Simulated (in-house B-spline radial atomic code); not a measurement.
# Cl²⁺: excited configurations

Aim: the energies of several excited configurations of Cl²⁺ above a reference configuration, each from its own self-consistent run.

The numbers are computed with in-house B-spline radial atomic code version 1 (Dirac-Hartree-Fock, average of configuration, Fermi nucleus, basis-set limit), except any that are marked as measured or tabulated.

## 1. The atom as given

```
element       : chlorine (Z = 17)
charge        : +2
electrons     : 15
configuration : [Ne] 3s2 3p3
Hamiltonian   : Dirac-Coulomb
nucleus       : Fermi, rms radius 3.365 fm
```

Outer shells as boxes (Hund's rule):

[Ne] 3s2 3p3
```
[Ne] core
3s [↑↓]
3p [↑ ][↑ ][↑ ]
```

The boxes draw the filling by Hund's rule, which heavy ions in jj coupling don't follow; these runs average over all states of the configuration.

Settings, as recorded:

```ini
Z = 17
electrons = 15.0
configuration = [Ne] 3s2 3p3
hamiltonian = dirac
method = hf
spin_polarised = False
nucleus = fermi
rms_radius = 3.3654
mass_number = 35
atomic_mass = 34.968852694
speed_of_light = 137.035999084
```

From the earlier run of the reference: total energy -459.580182 hartree. Levels, eight at most:

| orbital | occupation | energy (eV) | <r> (bohr) |
| --- | --- | --- | --- |
| 1s1/2 | 2 | -2893.76 | 0.09084 |
| 2s1/2 | 2 | -318.44 | 0.4389 |
| 2p1/2 | 2 | -248.70 | 0.4032 |
| 2p3/2 | 4 | -246.94 | 0.4054 |
| 3s1/2 | 2 | -52.430 | 1.452 |
| 3p1/2 | 1 | -38.009 | 1.607 |
| 3p3/2 | 2 | -37.845 | 1.612 |

## 2. [He] 2s2 2p5 3s2 3p3 6d1

The settings differ from step 1 so:

```diff
@@ -2,3 +2,3 @@
 electrons = 15.0
-configuration = [Ne] 3s2 3p3
+configuration = [He] 2s2 2p5 3s2 3p3 6d1
 hamiltonian = dirac
```

Main fields of the result record, rounded:

```text
{
  "status": "converged",
  "iterations": 9,
  "energy [hartree]": {"total": -450.923847739, "kinetic": 453.858053456, "nuclear": -1048.53283458, "coulomb": 167.416833962, "exact_exchange": -23.6659005731},
  "breit [hartree]": {"gaunt": 0.112119, "retardation": -0.0081021, "frequency_dependence": -9.458113e-05},
  "qed [hartree]": {"self_energy": 0.07680983, "uehling": -0.005201488, "wichmann_kroll": 1.394807e-05},
  "recoil [hartree]": 0.005933552,
  "total_with_corrections [hartree]": -450.74236953,
  "orbitals [hartree, bohr; first row names the columns]": [
    ["name", "occ", "eps", "<r>"],
    ["1s1/2", 2.0, -108.37644, 0.090744],
    ["2s1/2", 2.0, -13.025605, 0.43048],
    ["2p1/2", 1.6667, -10.695577, 0.38872],
    ["2p3/2", 3.3333, -10.627957, 0.39075],
    ["3s1/2", 2.0, -2.5369475, 1.3412],
    ["3p1/2", 1.0, -1.97065, 1.4379],
    ["3p3/2", 2.0, -1.9628704, 1.4425],
    ["6d3/2", 0.4, -0.14607323, 14.438],
    ["6d5/2", 0.6, -0.14605232, 14.441]
  ],
  "sum_r [bohr^k]": {"-1": 61.67843, "1": 24.43794, "2": 247.9806},
  "energy_minus_base [hartree]": 8.65633463,
  "energy_minus_base_with_corrections [hartree]": 8.65265942
}
```

Run time: 1.5 s. Hardware: 1 thread, shared host.

energy_minus_base is the energy less that of the reference run.

## 3. Configuration [He] 2s2 2p5 3s2 3p4

The settings differ from step 2 so:

```diff
@@ -2,3 +2,3 @@
 electrons = 15.0
-configuration = [He] 2s2 2p5 3s2 3p3 6d1
+configuration = [He] 2s2 2p5 3s2 3p4
 hamiltonian = dirac
```

Results of the run:

```text
{
  "status": "converged",
  "iterations": 9,
  "energy [hartree]": {"total": -452.272152618, "kinetic": 455.206324007, "nuclear": -1058.38054414, "coulomb": 175.114020091, "exact_exchange": -24.2119525752},
  "breit [hartree]": {"gaunt": 0.1124751, "retardation": -0.008171727, "frequency_dependence": -9.559591e-05},
  "qed [hartree]": {"self_energy": 0.07674355, "uehling": -0.005197075, "wichmann_kroll": 1.393627e-05},
  "recoil [hartree]": 0.005938682,
  "total_with_corrections [hartree]": -452.09044573,
  "orbitals [hartree, bohr; first row names the columns]": [
    ["name", "occ", "eps", "<r>"],
    ["1s1/2", 2.0, -107.79243, 0.090751],
    ["2s1/2", 2.0, -12.474154, 0.43101],
    ["2p1/2", 1.6667, -10.144034, 0.38723],
    ["2p3/2", 3.3333, -10.076544, 0.38925],
    ["3s1/2", 2.0, -2.1230691, 1.3799],
    ["3p1/2", 1.3333, -1.5287179, 1.5085],
    ["3p3/2", 2.6667, -1.5214828, 1.5139]
  ],
  "sum_r [bohr^k]": {"-1": 62.25771, "1": 11.79442, "2": 16.37191},
  "energy_minus_base [hartree]": 7.30802975,
  "energy_minus_base_with_corrections [hartree]": 7.30458322
}
```

Run time: 0.68 s. Hardware: 1 thread, shared host.

## 4. [Ne] 3s2 3p2 6d1

The settings differ from step 3 so:

```diff
@@ -2,3 +2,3 @@
 electrons = 15.0
-configuration = [He] 2s2 2p5 3s2 3p4
+configuration = [Ne] 3s2 3p2 6d1
 hamiltonian = dirac
```

Results of the run:

```text
{
  "status": "converged",
  "iterations": 9,
  "energy [hartree]": {"total": -458.352169941, "kinetic": 461.289223793, "nuclear": -1073.5647075, "coulomb": 179.924784321, "exact_exchange": -26.0014705565},
  "breit [hartree]": {"gaunt": 0.1164987, "retardation": -0.008661981, "frequency_dependence": -0.000104886},
  "qed [hartree]": {"self_energy": 0.07644078, "uehling": -0.005176316, "wichmann_kroll": 1.38808e-05},
  "recoil [hartree]": 0.005944819,
  "total_with_corrections [hartree]": -458.167214958,
  "orbitals [hartree, bohr; first row names the columns]": [
    ["name", "occ", "eps", "<r>"],
    ["1s1/2", 2.0, -106.9022, 0.090829],
    ["2s1/2", 2.0, -12.231523, 0.43836],
    ["2p1/2", 2.0, -9.6674069, 0.40269],
    ["2p3/2", 4.0, -9.6025172, 0.40489],
    ["3s1/2", 2.0, -2.3222176, 1.4079],
    ["3p1/2", 0.66667, -1.819349, 1.5256],
    ["3p3/2", 1.3333, -1.8128011, 1.5303],
    ["6d3/2", 0.4, -0.14213585, 14.849],
    ["6d5/2", 0.6, -0.14212357, 14.85]
  ],
  "sum_r [bohr^k]": {"-1": 63.1509, "1": 24.20609, "2": 260.6069},
  "energy_minus_base [hartree]": 1.22801243,
  "energy_minus_base_with_corrections [hartree]": 1.22781399
}
```

It took 1.4 s on 1 thread, shared host.

## 5. Configuration [Ne] 3s1 3p3 6d1

The settings differ from step 4 so:

```diff
@@ -2,3 +2,3 @@
 electrons = 15.0
-configuration = [Ne] 3s2 3p2 6d1
+configuration = [Ne] 3s1 3p3 6d1
 hamiltonian = dirac
```

Results of the run:

```text
{
  "status": "converged",
  "iterations": 8,
  "energy [hartree]": {"total": -457.824004212, "kinetic": 460.744952976, "nuclear": -1072.01873691, "coulomb": 178.996255412, "exact_exchange": -25.5464756942},
  "breit [hartree]": {"gaunt": 0.1165466, "retardation": -0.008723647, "frequency_dependence": -0.0001071342},
  "qed [hartree]": {"self_energy": 0.07608886, "uehling": -0.005153721, "wichmann_kroll": 1.382033e-05},
  "recoil [hartree]": 0.005922915,
  "total_with_corrections [hartree]": -457.639416536,
  "orbitals [hartree, bohr; first row names the columns]": [
    ["name", "occ", "eps", "<r>"],
    ["1s1/2", 2.0, -106.94176, 0.090839],
    ["2s1/2", 2.0, -12.260137, 0.43933],
    ["2p1/2", 2.0, -9.7153965, 0.40245],
    ["2p3/2", 4.0, -9.6504976, 0.40464],
    ["3s1/2", 1.0, -2.41841, 1.3969],
    ["3p1/2", 1.0, -1.7966291, 1.5271],
    ["3p3/2", 2.0, -1.7898943, 1.532],
    ["6d3/2", 0.4, -0.14282842, 14.779],
    ["6d5/2", 0.6, -0.14281359, 14.781]
  ],
  "sum_r [bohr^k]": {"-1": 63.05996, "1": 24.25187, "2": 258.6124},
  "energy_minus_base [hartree]": 1.75617816,
  "energy_minus_base_with_corrections [hartree]": 1.75561241
}
```

Run time: 1.3 s. Hardware: 1 thread, shared host.

## 6. [Ne] 3s1 3p3 5s1

The settings differ from step 5 so:

```diff
@@ -2,3 +2,3 @@
 electrons = 15.0
-configuration = [Ne] 3s1 3p3 6d1
+configuration = [Ne] 3s1 3p3 5s1
 hamiltonian = dirac
```

Results of the run:

```text
{
  "status": "converged",
  "iterations": 12,
  "energy [hartree]": {"total": -458.012899263, "kinetic": 460.935148153, "nuclear": -1073.59188287, "coulomb": 180.195649437, "exact_exchange": -25.5518139858},
  "breit [hartree]": {"gaunt": 0.1165732, "retardation": -0.008725169, "frequency_dependence": -0.0001070677},
  "qed [hartree]": {"self_energy": 0.07611021, "uehling": -0.00515507, "wichmann_kroll": 1.382394e-05},
  "recoil [hartree]": 0.005925947,
  "total_with_corrections [hartree]": -457.828263352,
  "orbitals [hartree, bohr; first row names the columns]": [
    ["name", "occ", "eps", "<r>"],
    ["1s1/2", 2.0, -106.85284, 0.090839],
    ["2s1/2", 2.0, -12.174869, 0.43934],
    ["2p1/2", 2.0, -9.6289146, 0.40248],
    ["2p3/2", 4.0, -9.5640271, 0.40468],
    ["3s1/2", 1.0, -2.3256005, 1.4049],
    ["3p1/2", 1.0, -1.7140607, 1.5296],
    ["3p3/2", 2.0, -1.7073444, 1.5346],
    ["5s1/2", 1.0, -0.34536671, 6.8486]
  ],
  "sum_r [bohr^k]": {"-1": 63.15249, "1": 16.33624, "2": 64.5646},
  "energy_minus_base [hartree]": 1.56728311,
  "energy_minus_base_with_corrections [hartree]": 1.5667656
}
```

Run time: 1.1 s. Hardware: 1 thread, shared host.

## 7. [Ne] 3s2 3p2 6s1

The settings differ from step 6 so:

```diff
@@ -2,3 +2,3 @@
 electrons = 15.0
-configuration = [Ne] 3s1 3p3 5s1
+configuration = [Ne] 3s2 3p2 6s1
 hamiltonian = dirac
```

Results of the run:

```text
{
  "status": "converged",
  "iterations": 9,
  "energy [hartree]": {"total": -458.413862026, "kinetic": 461.351614945, "nuclear": -1073.99634282, "coulomb": 180.235106658, "exact_exchange": -26.0042408112},
  "breit [hartree]": {"gaunt": 0.1165138, "retardation": -0.008662927, "frequency_dependence": -0.0001048623},
  "qed [hartree]": {"self_energy": 0.07645156, "uehling": -0.005176995, "wichmann_kroll": 1.388262e-05},
  "recoil [hartree]": 0.00594617,
  "total_with_corrections [hartree]": -458.228881352,
  "orbitals [hartree, bohr; first row names the columns]": [
    ["name", "occ", "eps", "<r>"],
    ["1s1/2", 2.0, -106.87871, 0.09083],
    ["2s1/2", 2.0, -12.210174, 0.43835],
    ["2p1/2", 2.0, -9.6454242, 0.4027],
    ["2p3/2", 4.0, -9.5805404, 0.4049],
    ["3s1/2", 2.0, -2.3012127, 1.4071],
    ["3p1/2", 0.66667, -1.7973535, 1.5256],
    ["3p3/2", 1.3333, -1.7908038, 1.5304],
    ["6s1/2", 1.0, -0.20381518, 11.099]
  ],
  "sum_r [bohr^k]": {"-1": 63.17629, "1": 20.45408, "2": 149.0473},
  "energy_minus_base [hartree]": 1.16632034,
  "energy_minus_base_with_corrections [hartree]": 1.1661476
}
```

It took 0.88 s on 1 thread, shared host.

## 8. Configuration [He] 2s2 2p5 3s2 3p3 4f1

The settings differ from step 7 so:

```diff
@@ -2,3 +2,3 @@
 electrons = 15.0
-configuration = [Ne] 3s2 3p2 6s1
+configuration = [He] 2s2 2p5 3s2 3p3 4f1
 hamiltonian = dirac
```

Results of the run:

```text
{
  "status": "converged",
  "iterations": 9,
  "energy [hartree]": {"total": -451.061551963, "kinetic": 453.995883489, "nuclear": -1050.14522885, "coulomb": 168.751834551, "exact_exchange": -23.6640411525},
  "breit [hartree]": {"gaunt": 0.1121212, "retardation": -0.008102025, "frequency_dependence": -9.459189e-05},
  "qed [hartree]": {"self_energy": 0.07681117, "uehling": -0.00520157, "wichmann_kroll": 1.394829e-05},
  "recoil [hartree]": 0.005936218,
  "total_with_corrections [hartree]": -450.880067601,
  "orbitals [hartree, bohr; first row names the columns]": [
    ["name", "occ", "eps", "<r>"],
    ["1s1/2", 2.0, -108.28193, 0.090744],
    ["2s1/2", 2.0, -12.931494, 0.43046],
    ["2p1/2", 1.6667, -10.601398, 0.3887],
    ["2p3/2", 3.3333, -10.533776, 0.39073],
    ["3s1/2", 2.0, -2.4393886, 1.3406],
    ["3p1/2", 1.0, -1.8727899, 1.4373],
    ["3p3/2", 2.0, -1.8649979, 1.4419],
    ["4f5/2", 0.42857, -0.28375408, 5.8819],
    ["4f7/2", 0.57143, -0.28375485, 5.8819]
  ],
  "sum_r [bohr^k]": {"-1": 61.77328, "1": 15.8768, "2": 51.29416},
  "energy_minus_base [hartree]": 8.51863041,
  "energy_minus_base_with_corrections [hartree]": 8.51496135
}
```

It took 1.2 s on 1 thread, shared host.

## 9. Configuration [He] 2s2 2p5 3s2 3p3 7p1

The settings differ from step 8 so:

```diff
@@ -2,3 +2,3 @@
 electrons = 15.0
-configuration = [He] 2s2 2p5 3s2 3p3 4f1
+configuration = [He] 2s2 2p5 3s2 3p3 7p1
 hamiltonian = dirac
```

Results of the run:

```text
{
  "status": "converged",
  "iterations": 9,
  "energy [hartree]": {"total": -450.904534316, "kinetic": 453.838945261, "nuclear": -1048.22753753, "coulomb": 167.149710113, "exact_exchange": -23.6656521585},
  "breit [hartree]": {"gaunt": 0.112132, "retardation": -0.008104115, "frequency_dependence": -9.46183e-05},
  "qed [hartree]": {"self_energy": 0.07681052, "uehling": -0.005201521, "wichmann_kroll": 1.394816e-05},
  "recoil [hartree]": 0.005933339,
  "total_with_corrections [hartree]": -450.723044806,
  "orbitals [hartree, bohr; first row names the columns]": [
    ["name", "occ", "eps", "<r>"],
    ["1s1/2", 2.0, -108.3948, 0.090744],
    ["2s1/2", 2.0, -13.045442, 0.43048],
    ["2p1/2", 1.6667, -10.715289, 0.38871],
    ["2p3/2", 3.3333, -10.647673, 0.39074],
    ["3s1/2", 2.0, -2.5554483, 1.3406],
    ["3p1/2", 1.0, -1.98895, 1.4366],
    ["3p3/2", 2.0, -1.9811601, 1.4412],
    ["7p1/2", 0.33333, -0.1268381, 17.483],
    ["7p3/2", 0.66667, -0.12671437, 17.501]
  ],
  "sum_r [bohr^k]": {"-1": 61.66047, "1": 27.48773, "2": 354.5531},
  "energy_minus_base [hartree]": 8.67564805,
  "energy_minus_base_with_corrections [hartree]": 8.67198415
}
```

Run time: 2.1 s. Hardware: 1 thread, shared host.

## 10. All configurations in order

| net move | configuration | energy above the reference (eV) | with Breit, QED, recoil (eV) | largest <r> (bohr) |
| --- | --- | --- | --- | --- |
| 3p → 6s | [Ne] 3s2 3p2 6s1 | 31.737 | 31.732 | 11.1 |
| 3p → 6d | [Ne] 3s2 3p2 6d1 | 33.416 | 33.411 | 14.9 |
| 3s → 5s | [Ne] 3s1 3p3 5s1 | 42.648 | 42.634 | 6.85 |
| 3s → 6d | [Ne] 3s1 3p3 6d1 | 47.788 | 47.773 | 14.8 |
| 2p → 3p | [He] 2s2 2p5 3s2 3p4 | 198.86 | 198.77 | 1.51 |
| 2p → 4f | [He] 2s2 2p5 3s2 3p3 4f1 | 231.80 | 231.70 | 5.88 |
| 2p → 6d | [He] 2s2 2p5 3s2 3p3 6d1 | 235.55 | 235.45 | 14.4 |
| 2p → 7p | [He] 2s2 2p5 3s2 3p3 7p1 | 236.08 | 235.98 | 17.5 |

Quantum defects of the promoted electron, δ = n − ζ/√(−2ε) with ζ = 3 and ε its orbital energy in hartree:

| promotion | δ |
| --- | --- |
| 3p → 6s | 1.301 |
| 3p → 6d | 0.373 |
| 3s → 5s | 1.390 |
| 3s → 6d | 0.387 |
| 2p → 4f | 0.018 |
| 2p → 6d | 0.449 |
| 2p → 7p | 1.042 |

**Reading.** The energies run from 31.737 eV (3p → 6s) to 236.08 eV (2p → 7p). Koopmans' estimate of the ionisation threshold is 37.845 eV; 6 configurations exceed it by over 2 % and could autoionise. Of those tabulated, the defect is largest for 5s (1.39) and least for 4f (0.02): low angular momentum penetrates the core, high angular momentum stays outside it. Two partly filled shells share a symmetry and can mix in the average, which may lower the energy, for: 3s → 5s; 2p → 3p; 2p → 4f; 2p → 6d; 2p → 7p. These are averages over configurations, without correlation, not spectroscopic levels.
